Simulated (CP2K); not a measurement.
# C2H5AlBN (SMILES B[C]1=C[NH][AlH]1) at BLYP-D3(BJ)/DZVP-MOLOPT-SR-GTH (core potential)

What is the energy change on altering one bond length of C2H5AlBN at BLYP-D3(BJ)/DZVP-MOLOPT-SR-GTH (core potential)? 

The calculation is run with CP2K 2026.2.

1 further run of the same task is left out (set aside as unsound or not needed).

### Step 1. The structure to begin with

C2H5AlBN: 10 atoms, total charge 0, spin state singlet. SMILES: `B[C]1=C[NH][AlH]1`. Geometry: relaxed at PBE0-D4/def2-TZVP.

Bond lengths: B1–C2 1.492 Å, C2–C3 1.391 Å, C3–N4 1.360 Å, C2–Al5 1.916 Å, N4–Al5 1.853 Å, B1–H6 1.207 Å, B1–H7 1.201 Å, C3–H8 1.094 Å, N4–H9 1.004 Å, Al5–H10 1.581 Å. Some angles: B1–C2–C3 124.0°, B1–C2–Al5 153.2°, C3–C2–Al5 82.9°, C2–C3–N4 115.0°, C3–N4–Al5 86.1°, C2–Al5–N4 76.0°, C2–B1–H6 119.4°, C2–B1–H7 122.5°, C2–C3–H8 124.7°, N4–C3–H8 120.3°.

### Step 2. A single-point energy at BLYP-D3(BJ)/DZVP-MOLOPT-SR-GTH (core potential)

File job.inp:

```
&FORCE_EVAL
   METHOD QS
   &DFT
      BASIS_SET_FILE_NAME BASIS_MOLOPT
      POTENTIAL_FILE_NAME GTH_POTENTIALS
      CHARGE 0
      MULTIPLICITY 1
      &QS
         METHOD GPW
         EPS_DEFAULT 1.0E-10
      &END QS
      &MGRID
         CUTOFF 400
         REL_CUTOFF 50
         NGRIDS 4
      &END MGRID
      &POISSON
         PERIODIC NONE
         POISSON_SOLVER MULTIPOLE
      &END POISSON
      &SCF
         SCF_GUESS ATOMIC
         EPS_SCF 1.0E-06
         MAX_SCF 30
         &OT ON
            MINIMIZER CG
            PRECONDITIONER FULL_SINGLE_INVERSE
         &END OT
         &OUTER_SCF
            EPS_SCF 1.0E-06
            MAX_SCF 10
         &END OUTER_SCF
      &END SCF
      &XC
         &XC_FUNCTIONAL BLYP
         &END XC_FUNCTIONAL
         &VDW_POTENTIAL
            POTENTIAL_TYPE PAIR_POTENTIAL
            &PAIR_POTENTIAL
               TYPE DFTD3(BJ)
               PARAMETER_FILE_NAME dftd3.dat
               REFERENCE_FUNCTIONAL BLYP
               R_CUTOFF 15
            &END PAIR_POTENTIAL
         &END VDW_POTENTIAL
      &END XC
      &PRINT
         &MOMENTS
            PERIODIC F
            REFERENCE COM
            MAX_MOMENT 1
         &END MOMENTS
         &MO_CUBES
            NLUMO 3
            NHOMO -1
            WRITE_CUBE F
         &END MO_CUBES
         &HIRSHFELD OFF
         &END HIRSHFELD
      &END PRINT
   &END DFT
   &SUBSYS
      &CELL
         ABC [angstrom] 12.6 9.4 11.7
         PERIODIC NONE
      &END CELL
      &COORD
         UNIT bohr
         B     -2.3678268     1.0898051    -2.6809545
         C     -0.2717426     0.4588255    -0.9048009
         C     -0.5952637    -0.8906279     1.3271547
         N      1.5512762    -1.2727305     2.6887023
         Al     3.1908026     0.5005885     0.1521230
         H     -4.4894224     0.4100706    -2.1952948
         H     -2.0337233     2.2589786    -4.5969478
         H     -2.4056214    -1.6236527     2.0063222
         H      1.4966631    -2.2287430     4.3269059
         H      6.0818946     1.2009210    -0.1175410
      &END COORD
      &TOPOLOGY
         &CENTER_COORDINATES
         &END CENTER_COORDINATES
      &END TOPOLOGY
      &KIND B
         BASIS_SET DZVP-MOLOPT-SR-GTH-q3
         POTENTIAL GTH-BLYP-q3
      &END KIND
      &KIND C
         BASIS_SET DZVP-MOLOPT-SR-GTH-q4
         POTENTIAL GTH-BLYP-q4
      &END KIND
      &KIND N
         BASIS_SET DZVP-MOLOPT-SR-GTH-q5
         POTENTIAL GTH-BLYP-q5
      &END KIND
      &KIND Al
         BASIS_SET DZVP-MOLOPT-SR-GTH-q3
         POTENTIAL GTH-BLYP-q3
      &END KIND
      &KIND H
         BASIS_SET DZVP-MOLOPT-SR-GTH-q1
         POTENTIAL GTH-BLYP-q1
      &END KIND
   &END SUBSYS
&END FORCE_EVAL

&GLOBAL
   PROJECT_NAME job
   RUN_TYPE ENERGY
   PRINT_LEVEL MEDIUM
&END GLOBAL
```

On the command line:

```bash
$ OMP_NUM_THREADS=1 cp2k.psmp -i job.inp > job.out 2>&1
```

The log of the run, shortened:

```text
CP2K| version string:                                       CP2K version 2026.2
[...]
 GLOBAL| Method name                                                        CP2K
[...]
 GLOBAL| Run type                                                         ENERGY
[...]
 DFT| Spin restricted Kohn-Sham (RKS) calculation                            RKS
 DFT| Multiplicity                                                             1
[...]
 DFT| Charge                                                                   0
[...]
 FUNCTIONAL| BECKE88:
 FUNCTIONAL| LYP:
[...]
 QS| Method:                                                                 GPW
[...]
 QS| Density cutoff [a.u.]:                                                200.0
[...]
 QS| Relative density cutoff [a.u.]:                                        25.0
[...]
                             - Atoms:                                         10
[...]
                             - Spherical basis functions:                     90
[...]
 Number of electrons:                                                         24
[...]
     1 OT CG       0.80E-01    2.6     0.15853441       -26.5601519747 -2.66E+01
[...]
     6 OT CG       0.13E+00    2.8     0.00000090       -29.0102056084 -4.00E-10
  *** SCF run converged in     6 steps ***
[...]
  Overlap energy of the core charge distribution:               0.00000476163883
  Self energy of the core charge distribution:                -70.31449532636104
  Core Hamiltonian energy:                                     21.50738439244446
  Hartree energy:                                              29.34220267539755
  Exchange-correlation energy:                                 -9.52913689886159
  Dispersion energy:                                           -0.01616521265702
  Total energy:                                               -29.01020560839880
[...]
                     Mulliken Population Analysis
 #  Atom  Element  Kind  Atomic population                           Net charge
       1     B        1          3.347476                             -0.347476
       2     C        2          4.079960                             -0.079960
       3     C        2          3.967203                              0.032797
       4     N        3          5.210503                             -0.210503
       5     Al       4          2.729956                              0.270044
       6     H        5          0.944115                              0.055885
       7     H        5          0.943180                              0.056820
       8     H        5          0.940246                              0.059754
       9     H        5          0.887400                              0.112600
      10     H        5          0.949960                              0.050040
 # Total charge                             24.000000                  0.000000
[...]
  Dipole moment [Debye]
    X=  0.2446950E+01 Y= -0.1214902E+01 Z=  0.2889553E+01  Total=      3.9765650
[...]
 HOMO - LUMO gap [eV] :    2.928144
 ENERGY| Total FORCE_EVAL ( QS ) energy [hartree]            -29.010205608398795
[...]
```

Run time: 2.6 min. Hardware: 1 thread of Arm Neoverse N1, shared host; peak memory 1.1 GiB.

### Step 3. The distorted shape

File qs.inp:

```
&GLOBAL
 PROJECT qs
 RUN_TYPE ENERGY
 PRINT_LEVEL MEDIUM
&END

&FORCE_EVAL
 METHOD Quickstep
 &DFT
  BASIS_SET_FILE_NAME BASIS_MOLOPT
  POTENTIAL_FILE_NAME GTH_POTENTIALS
  CHARGE 0
  MULTIPLICITY 1
  ! Quickstep
  &QS
   METHOD GPW
   EPS_DEFAULT 1.0E-10
  &END
  &MGRID
   CUTOFF 400
   REL_CUTOFF 50
   NGRIDS 4
  &END
  ! cluster boundary conditions
  &POISSON
   PERIODIC NONE
   POISSON_SOLVER MULTIPOLE
  &END
  &SCF
   SCF_GUESS ATOMIC
   EPS_SCF 1.0E-06
   MAX_SCF 30
   &OT ON
    MINIMIZER DIIS
    PRECONDITIONER FULL_ALL
   &END
   &OUTER_SCF
    EPS_SCF 1.0E-06
    MAX_SCF 5
   &END
  &END
  ! functional
  &XC
   &XC_FUNCTIONAL BLYP
   &END
   &VDW_POTENTIAL
    POTENTIAL_TYPE PAIR_POTENTIAL
    &PAIR_POTENTIAL
     TYPE DFTD3(BJ)
     PARAMETER_FILE_NAME dftd3.dat
     REFERENCE_FUNCTIONAL BLYP
     R_CUTOFF 15
    &END
   &END
  &END
  ! extra output
  &PRINT
   &MOMENTS
    PERIODIC F
    REFERENCE COM
    MAX_MOMENT 1
   &END
   &MO_CUBES
    NLUMO 3
    NHOMO -1
    WRITE_CUBE F
   &END
   &HIRSHFELD OFF
   &END
  &END
 &END
 &SUBSYS
  &CELL
   ABC [angstrom] 12.6 9.9 12.5
   PERIODIC NONE
  &END
  &COORD
   B     -1.394436     0.081756    -0.607606
   C     -0.285236    -0.252144     0.332294
   C     -0.456436    -0.966244     1.513394
   N      0.679464    -1.168444     2.233894
   Al     1.547064    -0.230044     0.891594
   H     -2.517136    -0.277944    -0.350606
   H     -1.076200     1.195400    -2.432600
   H     -1.414436    -1.354144     1.872794
   H      0.650564    -1.674344     3.100794
   H      3.076964     0.140556     0.748894
  &END
  &TOPOLOGY
   &CENTER_COORDINATES
   &END
  &END
  &KIND B
   BASIS_SET DZVP-MOLOPT-SR-GTH-q3
   POTENTIAL GTH-BLYP-q3
  &END
  &KIND C
   BASIS_SET DZVP-MOLOPT-SR-GTH-q4
   POTENTIAL GTH-BLYP-q4
  &END
  &KIND N
   BASIS_SET DZVP-MOLOPT-SR-GTH-q5
   POTENTIAL GTH-BLYP-q5
  &END
  &KIND Al
   BASIS_SET DZVP-MOLOPT-SR-GTH-q3
   POTENTIAL GTH-BLYP-q3
  &END
  &KIND H
   BASIS_SET DZVP-MOLOPT-SR-GTH-q1
   POTENTIAL GTH-BLYP-q1
  &END
 &END
&END
```

On the command line:

```bash
$ OMP_NUM_THREADS=1 cp2k.psmp -i qs.inp > qs.out 2>&1
```

The log of the run, shortened:

```text
CP2K| version string:                                       CP2K version 2026.2
[...]
 GLOBAL| Method name                                                        CP2K
[...]
 GLOBAL| Run type                                                         ENERGY
[...]
 DFT| Spin restricted Kohn-Sham (RKS) calculation                            RKS
 DFT| Multiplicity                                                             1
[...]
 DFT| Charge                                                                   0
[...]
 FUNCTIONAL| BECKE88:
 FUNCTIONAL| LYP:
[...]
 QS| Method:                                                                 GPW
[...]
 QS| Density cutoff [a.u.]:                                                200.0
[...]
 QS| Relative density cutoff [a.u.]:                                        25.0
[...]
                             - Atoms:                                         10
[...]
                             - Spherical basis functions:                     90
[...]
 Number of electrons:                                                         24
[...]
     1 OT DIIS     0.15E+00    2.8     0.22776144       -26.2409217608 -2.62E+01
[...]
     7 OT DIIS     0.15E+00    3.2     0.00000093       -28.8910316844 -3.66E-10
  *** SCF run converged in     7 steps ***
[...]
  Overlap energy of the core charge distribution:               0.00000304439109
  Self energy of the core charge distribution:                -70.31449532636104
  Core Hamiltonian energy:                                     21.28741528137132
  Hartree energy:                                              29.55923537176153
  Exchange-correlation energy:                                 -9.40583353624557
  Dispersion energy:                                           -0.01735651927528
  Total energy:                                               -28.89103168435794
[...]
  Dipole moment [Debye]
    X=  0.2740650E+01 Y= -0.1729526E+01 Z=  0.3860873E+01  Total=      5.0407104
[...]
 HOMO - LUMO gap [eV] :    2.205863
 ENERGY| Total FORCE_EVAL ( QS ) energy [hartree]            -28.891031684357944
[...]
```

Run time: 2.1 min. Hardware: 1 thread of Arm Neoverse N1, shared host; peak memory 1.2 GiB.

### Step 4. Outcome

Level: BLYP-D3(BJ)/DZVP-MOLOPT-SR-GTH (core potential).

```
                                                         quantity          value
                                        first shape: total energy   -29.01021 Eh
                                       first shape: dipole moment         3.98 D
                                         first shape: HOMO energy       -5.01 eV
                                         first shape: LUMO energy       -2.09 eV
                                       first shape: HOMO–LUMO gap        2.93 eV
                                   first shape: dispersion energy  -42.44 kJ/mol
                                    distorted shape: total energy   -28.89103 Eh
                                   distorted shape: dipole moment         5.04 D
                                     distorted shape: HOMO energy       -4.47 eV
                                     distorted shape: LUMO energy       -2.27 eV
                                   distorted shape: HOMO–LUMO gap        2.21 eV
                               distorted shape: dispersion energy  -45.57 kJ/mol
energy change with the B1–H7 bond stretched from 1.201 to 2.161 Å       3.243 eV
```

What this shows: With the B1–H7 bond stretched from 1.201 to 2.161 Å the energy rises by 3.24 eV (75 kcal/mol). The first shape isn't relaxed at this level, so the change isn't measured from a minimum.
